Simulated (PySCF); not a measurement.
# From one method to the next for NaSe⁻

Aim: see what other levels and later steps give for NaSe⁻.

Computed with PySCF 2.14.0. Level: method and basis as typed in the scripts.

4 further runs of the same task are left out: 4 that didn't finish.

## 1. The system as given

NaSe⁻: 2 atoms, charge -1, spin multiplicity 1.

Bond lengths: Na1–Se2 2.595 Å.

## 2. The base run

input.py reads:

```python
from pyscf import gto, scf, mcscf

mol = gto.M(
    atom='Na 0 0 0; Se 0 0 2.595',
    basis='crenbl',
    ecp={'Na': 'crenbl', 'Se': 'crenbl'},
    charge=-1,
    spin=0,
    verbose=4,
)
mf = scf.RHF(mol)
mf.kernel()
mc = mcscf.CASCI(mf, 6, 8)
mc.kernel()
mc.analyze()
mf.dip_moment()
print('orbital energies (hartree):', mf.mo_energy[..., max(0, mol.nelec[1]-3):mol.nelec[0]+3].round(4))
```

On the command line:

```bash
> OMP_NUM_THREADS=1 python input.py
```

What it wrote:

```text
PySCF version 2.14.0

[INPUT] verbose = 4
[INPUT] num. atoms = 2
[INPUT] num. electrons = 26
[INPUT] charge = -1
[INPUT] spin (= nelec alpha-beta = 2S) = 0
[INPUT] symmetry False subgroup None
[INPUT] Mole.unit = angstrom
[INPUT] Symbol           X                Y                Z      unit          X                Y                Z       unit  Magmom
[INPUT]  1 Na     0.000000000000   0.000000000000   0.000000000000 AA    0.000000000000   0.000000000000   0.000000000000 Bohr   0.0
[INPUT]  2 Se     0.000000000000   0.000000000000   2.595000000000 AA    0.000000000000   0.000000000000   4.903839293246 Bohr   0.0

nuclear repulsion = 29.3647469643468
number of shells = 20
number of NR pGTOs = 50
number of NR cGTOs = 50
basis = crenbl
ecp = {'Na': 'crenbl', 'Se': 'crenbl'}

******** <class 'pyscf.scf.hf.RHF'> ********
method = RHF
initial guess = minao
damping factor = 0
level_shift factor = 0
DIIS = <class 'pyscf.scf.diis.CDIIS'>
diis_start_cycle = 1
diis_space = 8
diis_damp = 0
SCF conv_tol = 1e-09
SCF conv_tol_grad = None
SCF max_cycles = 50
direct_scf = True
direct_scf_tol = 1e-13
Set gradient conv threshold to 3.16228e-05
Initial guess from minao.
init E= -172.946543948845
  HOMO = -0.336102292715626  LUMO = -0.064927815206401  gap/eV = 7.37903
cycle= 1 E= -178.71889102092  delta_E= -5.77  |g|= 0.641  |ddm|= 1.99
  HOMO = 0.124246861033705  LUMO = 0.163244798990124  gap/eV = 1.06119
cycle= 2 E= -178.81782890134  delta_E= -0.0989  |g|= 0.328  |ddm|= 1.59
  HOMO = -0.0282106533977839  LUMO = 0.153420929806459  gap/eV = 4.94245
cycle= 3 E= -178.848958620525  delta_E= -0.0311  |g|= 0.0493  |ddm|= 0.615
  HOMO = -0.032686715307892  LUMO = 0.162445018500906  gap/eV = 5.30980
cycle= 4 E= -178.849766284537  delta_E= -0.000808  |g|= 0.012  |ddm|= 0.0608
  HOMO = -0.032286108835005  LUMO = 0.164164106679591  gap/eV = 5.34568
cycle= 5 E= -178.849877923939  delta_E= -0.000112  |g|= 0.00602  |ddm|= 0.0289
  HOMO = -0.0331993464007607  LUMO = 0.164323660756814  gap/eV = 5.37487
cycle= 6 E= -178.849908564792  delta_E= -3.06e-05  |g|= 0.00127  |ddm|= 0.023
  HOMO = -0.0334897848241642  LUMO = 0.164261898592165  gap/eV = 5.38110
cycle= 7 E= -178.84991077738  delta_E= -2.21e-06  |g|= 0.000173  |ddm|= 0.0113
  HOMO = -0.0335348368173203  LUMO = 0.164238295684615  gap/eV = 5.38168
cycle= 8 E= -178.849910836092  delta_E= -5.87e-08  |g|= 3.6e-05  |ddm|= 0.00244
  HOMO = -0.0335428091499015  LUMO = 0.164233174331238  gap/eV = 5.38176
cycle= 9 E= -178.849910837787  delta_E= -1.7e-09  |g|= 7.85e-06  |ddm|= 0.00041
  HOMO = -0.0335438929182645  LUMO = 0.164231995229828  gap/eV = 5.38176
cycle= 10 E= -178.849910837855  delta_E= -6.83e-11  |g|= 1.52e-06  |ddm|= 8.68e-05
  HOMO = -0.0335438524440073  LUMO = 0.16423198337035  gap/eV = 5.38175
Extra cycle  E= -178.849910837857  delta_E= -2.1e-12  |g|= 5.96e-07  |ddm|= 9.3e-06
converged SCF energy = -178.849910837857

******** <class 'pyscf.mcscf.casci.CASCI'> ********
CAS (4e+4e, 6o), ncore = 9, nvir = 35
natorb = False
canonicalization = True
sorting_mo_energy = False
******** <class 'pyscf.fci.direct_spin1.FCISolver'> ********
max. cycles = 200
conv_tol = 1e-08
davidson only = False
linear dependence = 1e-12
level shift = 0.001
max iter space = 12
nroots = 1
pspace_size = 400
spin = None
Density matrix diagonal elements [1.99904204 1.99976091 1.99976091 1.70477686 0.25873274 0.03792654]
CASCI converged
CASCI E = -178.876838445585  E(CI) = -10.5461640672410  S^2 = 0.0000000
Natural occ [1.99976091e+00 1.99976091e+00 1.99936718e+00 1.71800185e+00
 2.82041825e-01 1.06731735e-03]
Natural orbital (expansion on meta-Lowdin AOs) in CAS space

WARN: Weak orthogonality for localized orbitals 2.1390815905359757e-09

               #1        #2        #3        #4        #5
0 Na 2s          0.00000   0.00000   0.00363  -0.00644   0.00474
0 Na 3s          0.00000  -0.00000  -0.20116   0.75773  -0.60608
0 Na 4s         -0.00000   0.00000   0.00200  -0.02840  -0.08555
0 Na 5s         -0.00000   0.00000  -0.00028  -0.05527  -0.14243
0 Na 6s         -0.00000   0.00000   0.00245  -0.04776  -0.02561
0 Na 7s          0.00000  -0.00000   0.00215  -0.00083   0.01494
0 Na 2px        -0.00188  -0.00230   0.00000   0.00000  -0.00000
0 Na 2py        -0.00230   0.00188   0.00000   0.00000  -0.00000
0 Na 2pz        -0.00000  -0.00000  -0.01290   0.00331   0.01137
0 Na 3px         0.01385   0.01693  -0.00000   0.00000  -0.00000
0 Na 3py         0.01693  -0.01385  -0.00000   0.00000  -0.00000
0 Na 3pz        -0.00000   0.00000   0.00970  -0.04833  -0.09136
0 Na 4px         0.01044   0.01277  -0.00000   0.00000  -0.00000
0 Na 4py         0.01277  -0.01044  -0.00000  -0.00000  -0.00000
0 Na 4pz        -0.00000   0.00000   0.00761  -0.03486  -0.06755
0 Na 5px         0.00716   0.00876  -0.00000   0.00000  -0.00000
0 Na 5py         0.00876  -0.00716  -0.00000  -0.00000  -0.00000
0 Na 5pz        -0.00000   0.00000   0.00490  -0.02586  -0.04723
1 Se 4s         -0.00000   0.00000  -0.95118  -0.15674   0.09158
1 Se 5s         -0.00000   0.00000  -0.04582  -0.08189   0.06011
1 Se 6s          0.00000  -0.00000   0.22743   0.06907  -0.05234
1 Se 4px         0.00000  -0.00000   0.00079   0.03235   0.01118
1 Se 4py         0.13337   0.16309  -0.00000  -0.00000  -0.00000
1 Se 4pz         0.16309  -0.13337  -0.00000  -0.00000  -0.00000
1 Se 5px         0.00000  -0.00000  -0.00533   0.09009   0.01512
1 Se 5py        -0.61545  -0.75259   0.00000   0.00000   0.00000
1 Se 5pz         0.75259  -0.61545  -0.00000  -0.00000  -0.00000
1 Se 6px         0.00000  -0.00000  -0.02397   0.60846   0.75749
1 Se 6py         0.06185   0.07563  -0.00000   0.00000  -0.00000
1 Se 6pz        -0.07563   0.06185   0.00000   0.00000   0.00000
1 Se 3dxy       -0.00000   0.00000  -0.00000  -0.00000  -0.00000
1 Se 3dyz        0.00125  -0.00102  -0.00000  -0.00000  -0.00000
1 Se 3dz^2       0.00000  -0.00000  -0.00087   0.00255  -0.00012
1 Se 3dxz        0.00102   0.00125   0.00000  -0.00000  -0.00000
1 Se 3dx2-y2    -0.00000  -0.00000   0.00000   0.00000  -0.00000
1 Se 4dxy       -0.00000   0.00000  -0.00000   0.00000   0.00000
1 Se 4dyz       -0.00062   0.00050   0.00000   0.00000  -0.00000
1 Se 4dz^2       0.00000   0.00000   0.00027  -0.00043   0.00100
1 Se 4dxz       -0.00050  -0.00062   0.00000  -0.00000  -0.00000
1 Se 4dx2-y2    -0.00000  -0.00000  -0.00000  -0.00000   0.00000
1 Se 5dxy       -0.00000   0.00000   0.00000  -0.00000   0.00000
1 Se 5dyz        0.00067  -0.00055  -0.00000  -0.00000  -0.00000
1 Se 5dz^2       0.00000   0.00000  -0.00031   0.00056  -0.00097
1 Se 5dxz        0.00055   0.00067  -0.00000   0.00000   0.00000
1 Se 5dx2-y2    -0.00000  -0.00000   0.00000  -0.00000   0.00000
1 Se 6dxy       -0.00000   0.00000  -0.00000   0.00000   0.00000
1 Se 6dyz       -0.00089   0.00073   0.00000   0.00000   0.00000
1 Se 6dz^2       0.00000   0.00000   0.00040  -0.00111   0.00094
1 Se 6dxz       -0.00073  -0.00089   0.00000  -0.00000  -0.00000
1 Se 6dx2-y2    -0.00000  -0.00000  -0.00000  -0.00000   0.00000
               #6
0 Na 2s          0.00035
0 Na 3s         -0.04638
0 Na 4s          0.53661
0 Na 5s          0.80622
0 Na 6s          0.15448
0 Na 7s          0.01770
0 Na 2px         0.00000
0 Na 2py        -0.00000
0 Na 2pz         0.00465
0 Na 3px        -0.00000
0 Na 3py         0.00000
0 Na 3pz        -0.04616
0 Na 4px         0.00000
0 Na 4py        -0.00000
0 Na 4pz        -0.03476
0 Na 5px         0.00000
0 Na 5py        -0.00000
0 Na 5pz        -0.02310
1 Se 4s          0.00692
1 Se 5s         -0.00256
1 Se 6s          0.00260
1 Se 4px        -0.01466
1 Se 4py         0.00000
1 Se 4pz         0.00000
1 Se 5px        -0.04680
1 Se 5py        -0.00000
1 Se 5pz         0.00000
1 Se 6px         0.17043
1 Se 6py        -0.00000
1 Se 6pz         0.00000
1 Se 3dxy        0.00000
1 Se 3dyz        0.00000
1 Se 3dz^2      -0.00489
1 Se 3dxz       -0.00000
1 Se 3dx2-y2     0.00000
1 Se 4dxy        0.00000
1 Se 4dyz        0.00000
1 Se 4dz^2       0.00952
1 Se 4dxz        0.00000
1 Se 4dx2-y2     0.00000
1 Se 5dxy       -0.00000
1 Se 5dyz        0.00000
1 Se 5dz^2      -0.00964
1 Se 5dxz        0.00000
1 Se 5dx2-y2     0.00000
1 Se 6dxy        0.00000
1 Se 6dyz       -0.00000
1 Se 6dz^2       0.01037
1 Se 6dxz        0.00000
1 Se 6dx2-y2     0.00000
<mo_coeff-mcscf|mo_coeff-hf>  1      1        0.99998143
<mo_coeff-mcscf|mo_coeff-hf>  2      2        0.99999997
<mo_coeff-mcscf|mo_coeff-hf>  3      3        0.97105785
<mo_coeff-mcscf|mo_coeff-hf>  4      4        0.97105785
<mo_coeff-mcscf|mo_coeff-hf>  5      5        0.99939086
<mo_coeff-mcscf|mo_coeff-hf>  6      6        0.99939086
<mo_coeff-mcscf|mo_coeff-hf>  7      9        0.99998142
<mo_coeff-mcscf|mo_coeff-hf>  8      7        0.96949770
<mo_coeff-mcscf|mo_coeff-hf>  9      8        0.96949770
<mo_coeff-mcscf|mo_coeff-hf>  10     10       1.00000000
<mo_coeff-mcscf|mo_coeff-hf>  11     11       1.00000000
<mo_coeff-mcscf|mo_coeff-hf>  12     12       1.00000000
<mo_coeff-mcscf|mo_coeff-hf>  13     13       1.00000000
<mo_coeff-mcscf|mo_coeff-hf>  14     14       1.00000000
<mo_coeff-mcscf|mo_coeff-hf>  15     15       1.00000000
<mo_coeff-mcscf|mo_coeff-hf>  16     16       0.99795597
<mo_coeff-mcscf|mo_coeff-hf>  17     17       0.82263787
<mo_coeff-mcscf|mo_coeff-hf>  17     18       0.56854671
<mo_coeff-mcscf|mo_coeff-hf>  18     17      -0.56854671
<mo_coeff-mcscf|mo_coeff-hf>  18     18       0.82263787
<mo_coeff-mcscf|mo_coeff-hf>  19     19       0.99803024
<mo_coeff-mcscf|mo_coeff-hf>  20     20       0.99913840
<mo_coeff-mcscf|mo_coeff-hf>  21     22       0.95213605
<mo_coeff-mcscf|mo_coeff-hf>  22     21       0.95213605
<mo_coeff-mcscf|mo_coeff-hf>  23     23       0.99980650
<mo_coeff-mcscf|mo_coeff-hf>  24     24       0.99807807
<mo_coeff-mcscf|mo_coeff-hf>  25     26       0.98337433
<mo_coeff-mcscf|mo_coeff-hf>  26     25       0.98337433
<mo_coeff-mcscf|mo_coeff-hf>  27     27       0.99807860
<mo_coeff-mcscf|mo_coeff-hf>  28     28       0.98933572
<mo_coeff-mcscf|mo_coeff-hf>  29     29       0.98933572
<mo_coeff-mcscf|mo_coeff-hf>  30     30       0.84770411
<mo_coeff-mcscf|mo_coeff-hf>  30     31       0.53046747
<mo_coeff-mcscf|mo_coeff-hf>  31     30      -0.53046747
<mo_coeff-mcscf|mo_coeff-hf>  31     31       0.84770411
<mo_coeff-mcscf|mo_coeff-hf>  32     32       0.99999754
<mo_coeff-mcscf|mo_coeff-hf>  33     33       0.95298339
<mo_coeff-mcscf|mo_coeff-hf>  34     34       0.95298339
<mo_coeff-mcscf|mo_coeff-hf>  35     35       0.99999803
<mo_coeff-mcscf|mo_coeff-hf>  36     36       0.99999973
<mo_coeff-mcscf|mo_coeff-hf>  37     37       0.99999996
<mo_coeff-mcscf|mo_coeff-hf>  38     38       0.74383367
<mo_coeff-mcscf|mo_coeff-hf>  38     39       0.66836476
<mo_coeff-mcscf|mo_coeff-hf>  39     38      -0.66836476
<mo_coeff-mcscf|mo_coeff-hf>  39     39       0.74383367
<mo_coeff-mcscf|mo_coeff-hf>  40     40       0.80773494
<mo_coeff-mcscf|mo_coeff-hf>  40     41      -0.58954581
<mo_coeff-mcscf|mo_coeff-hf>  41     40       0.58954581
<mo_coeff-mcscf|mo_coeff-hf>  41     41       0.80773494
<mo_coeff-mcscf|mo_coeff-hf>  42     42       0.98592353
<mo_coeff-mcscf|mo_coeff-hf>  43     43       0.98592353
<mo_coeff-mcscf|mo_coeff-hf>  44     44       1.00000000
<mo_coeff-mcscf|mo_coeff-hf>  45     45       0.99999997
<mo_coeff-mcscf|mo_coeff-hf>  46     46      -0.46646704
<mo_coeff-mcscf|mo_coeff-hf>  46     47       0.88453858
<mo_coeff-mcscf|mo_coeff-hf>  47     46       0.88453858
<mo_coeff-mcscf|mo_coeff-hf>  47     47       0.46646704
<mo_coeff-mcscf|mo_coeff-hf>  48     48       0.92121100
<mo_coeff-mcscf|mo_coeff-hf>  49     49       0.92121100
<mo_coeff-mcscf|mo_coeff-hf>  50     50       0.99999996
** Largest CI components **
  [alpha occ-orbitals] [beta occ-orbitals]            CI coefficient
  [0 1 2 3]            [0 1 2 3]                       0.914757223983
  [0 1 2 3]            [0 1 2 4]                      -0.119879759055
  [0 1 2 4]            [0 1 2 3]                      -0.119879759055
  [0 1 2 4]            [0 1 2 4]                      -0.316523055607
  [0 1 2 4]            [0 1 2 5]                      -0.118584122200
  [0 1 2 5]            [0 1 2 4]                      -0.118584122200

WARN: Weak orthogonality for localized orbitals 2.1390815905359757e-09

 ** Mulliken pop on meta-lowdin orthogonal AOs  **
 ** Mulliken pop  **
pop of  0 Na 2s           1.98056
pop of  0 Na 3s           1.17117
pop of  0 Na 4s           0.00397
pop of  0 Na 5s           0.01242
pop of  0 Na 6s           0.01166
pop of  0 Na 7s           0.01097
pop of  0 Na 2px          1.99996
pop of  0 Na 2py          1.99996
pop of  0 Na 2pz          1.99967
pop of  0 Na 3px          0.00098
pop of  0 Na 3py          0.00098
pop of  0 Na 3pz          0.00659
pop of  0 Na 4px          0.00055
pop of  0 Na 4py          0.00055
pop of  0 Na 4pz          0.00351
pop of  0 Na 5px          0.00027
pop of  0 Na 5py          0.00027
pop of  0 Na 5pz          0.00183
pop of  1 Se 4s           1.85381
pop of  1 Se 5s           0.01676
pop of  1 Se 6s           0.11240
pop of  1 Se 4px          0.00184
pop of  1 Se 4py          0.08877
pop of  1 Se 4pz          0.08877
pop of  1 Se 5px          0.01409
pop of  1 Se 5py          1.89015
pop of  1 Se 5pz          1.89015
pop of  1 Se 6px          0.79931
pop of  1 Se 6py          0.01909
pop of  1 Se 6pz          0.01909
pop of  1 Se 3dxy         1.99996
pop of  1 Se 3dyz         1.99996
pop of  1 Se 3dz^2        1.99987
pop of  1 Se 3dxz         1.99996
pop of  1 Se 3dx2-y2      1.99996
pop of  1 Se 4dxy         0.00001
pop of  1 Se 4dyz         0.00001
pop of  1 Se 4dz^2        0.00001
pop of  1 Se 4dxz         0.00001
pop of  1 Se 4dx2-y2      0.00001
pop of  1 Se 5dxy         0.00003
pop of  1 Se 5dyz         0.00003
pop of  1 Se 5dz^2        0.00003
pop of  1 Se 5dxz         0.00003
pop of  1 Se 5dx2-y2      0.00003
pop of  1 Se 6dxy         0.00000
pop of  1 Se 6dyz         0.00000
pop of  1 Se 6dz^2        0.00001
pop of  1 Se 6dxz         0.00000
pop of  1 Se 6dx2-y2      0.00000
 ** Mulliken atomic charges  **
charge of    0Na =     -0.20585
charge of    1Se =     -0.79415
Mulliken spin population analysis on meta-Lowdin AOs:

WARN: Weak orthogonality for localized orbitals 2.1390815905359757e-09

 ** Mulliken pop on meta-lowdin orthogonal AOs  **
 ** Mulliken pop  **
pop of  0 Na 2s          -0.00000
pop of  0 Na 3s          -0.00000
pop of  0 Na 4s           0.00000
pop of  0 Na 5s           0.00000
pop of  0 Na 6s           0.00000
pop of  0 Na 7s          -0.00000
pop of  0 Na 2px         -0.00000
pop of  0 Na 2py         -0.00000
pop of  0 Na 2pz          0.00000
pop of  0 Na 3px         -0.00000
pop of  0 Na 3py         -0.00000
pop of  0 Na 3pz          0.00000
pop of  0 Na 4px          0.00000
pop of  0 Na 4py          0.00000
pop of  0 Na 4pz          0.00000
pop of  0 Na 5px          0.00000
pop of  0 Na 5py          0.00000
pop of  0 Na 5pz          0.00000
pop of  1 Se 4s          -0.00000
pop of  1 Se 5s          -0.00000
pop of  1 Se 6s          -0.00000
pop of  1 Se 4px          0.00000
pop of  1 Se 4py         -0.00000
pop of  1 Se 4pz         -0.00000
pop of  1 Se 5px          0.00000
pop of  1 Se 5py          0.00000
pop of  1 Se 5pz         -0.00000
pop of  1 Se 6px          0.00000
pop of  1 Se 6py          0.00000
pop of  1 Se 6pz         -0.00000
pop of  1 Se 3dxy        -0.00000
pop of  1 Se 3dyz        -0.00000
pop of  1 Se 3dz^2        0.00000
pop of  1 Se 3dxz        -0.00000
pop of  1 Se 3dx2-y2     -0.00000
pop of  1 Se 4dxy         0.00000
pop of  1 Se 4dyz        -0.00000
pop of  1 Se 4dz^2       -0.00000
pop of  1 Se 4dxz        -0.00000
pop of  1 Se 4dx2-y2     -0.00000
pop of  1 Se 5dxy         0.00000
pop of  1 Se 5dyz         0.00000
pop of  1 Se 5dz^2       -0.00000
pop of  1 Se 5dxz         0.00000
pop of  1 Se 5dx2-y2     -0.00000
pop of  1 Se 6dxy         0.00000
pop of  1 Se 6dyz        -0.00000
pop of  1 Se 6dz^2       -0.00000
pop of  1 Se 6dxz        -0.00000
pop of  1 Se 6dx2-y2      0.00000
 ** Mulliken atomic charges  **
charge of    0Na =      9.00000
charge of    1Se =     16.00000
spop of 0 Na 2s        -0.00000
spop of 0 Na 3s        -0.00000
spop of 0 Na 4s         0.00000
spop of 0 Na 5s         0.00000
spop of 0 Na 6s         0.00000
spop of 0 Na 7s        -0.00000
spop of 0 Na 2px       -0.00000
spop of 0 Na 2py       -0.00000
spop of 0 Na 2pz        0.00000
spop of 0 Na 3px       -0.00000
spop of 0 Na 3py       -0.00000
spop of 0 Na 3pz        0.00000
spop of 0 Na 4px        0.00000
spop of 0 Na 4py        0.00000
spop of 0 Na 4pz        0.00000
spop of 0 Na 5px        0.00000
spop of 0 Na 5py        0.00000
spop of 0 Na 5pz        0.00000
spop of 1 Se 4s        -0.00000
spop of 1 Se 5s        -0.00000
spop of 1 Se 6s        -0.00000
spop of 1 Se 4px        0.00000
spop of 1 Se 4py       -0.00000
spop of 1 Se 4pz       -0.00000
spop of 1 Se 5px        0.00000
spop of 1 Se 5py        0.00000
spop of 1 Se 5pz       -0.00000
spop of 1 Se 6px        0.00000
spop of 1 Se 6py        0.00000
spop of 1 Se 6pz       -0.00000
spop of 1 Se 3dxy      -0.00000
spop of 1 Se 3dyz      -0.00000
spop of 1 Se 3dz^2      0.00000
spop of 1 Se 3dxz      -0.00000
spop of 1 Se 3dx2-y2   -0.00000
spop of 1 Se 4dxy       0.00000
spop of 1 Se 4dyz      -0.00000
spop of 1 Se 4dz^2     -0.00000
spop of 1 Se 4dxz      -0.00000
spop of 1 Se 4dx2-y2   -0.00000
spop of 1 Se 5dxy       0.00000
spop of 1 Se 5dyz       0.00000
spop of 1 Se 5dz^2     -0.00000
spop of 1 Se 5dxz       0.00000
spop of 1 Se 5dx2-y2   -0.00000
spop of 1 Se 6dxy       0.00000
spop of 1 Se 6dyz      -0.00000
spop of 1 Se 6dz^2     -0.00000
spop of 1 Se 6dxz      -0.00000
spop of 1 Se 6dx2-y2    0.00000
Mulliken atomic spins:
spin of  0Na =     -0.00000
spin of  1Se =      0.00000

WARN: System has nonzero charge -1; the dipole moment is origin-dependent.
Location of origin: [0. 0. 0.]

Dipole moment(X, Y, Z, Debye):  0.00000, -0.00000, -15.22484
orbital energies (hartree): [-0.0422 -0.0422 -0.0335  0.1642  0.3087  0.8225]
```

It took 1.2 s on 1 thread of Arm Neoverse V1, shared host; peak memory 0.12 GiB.

Base result: E(SCF) = -178.849911 Eh, 10 cycles, E(CAS) − E(SCF) = -0.02693 Eh.

The bond length is a typed value, not an optimised one. The dipole of an ion depends on the origin.

Natural occupations of the active orbitals: 2.00, 2.00, 2.00, 1.72, 0.28, 0.00. 2 lie more than 0.1 from a whole number, so several configurations matter.

(Continued in part 2 of 4.)
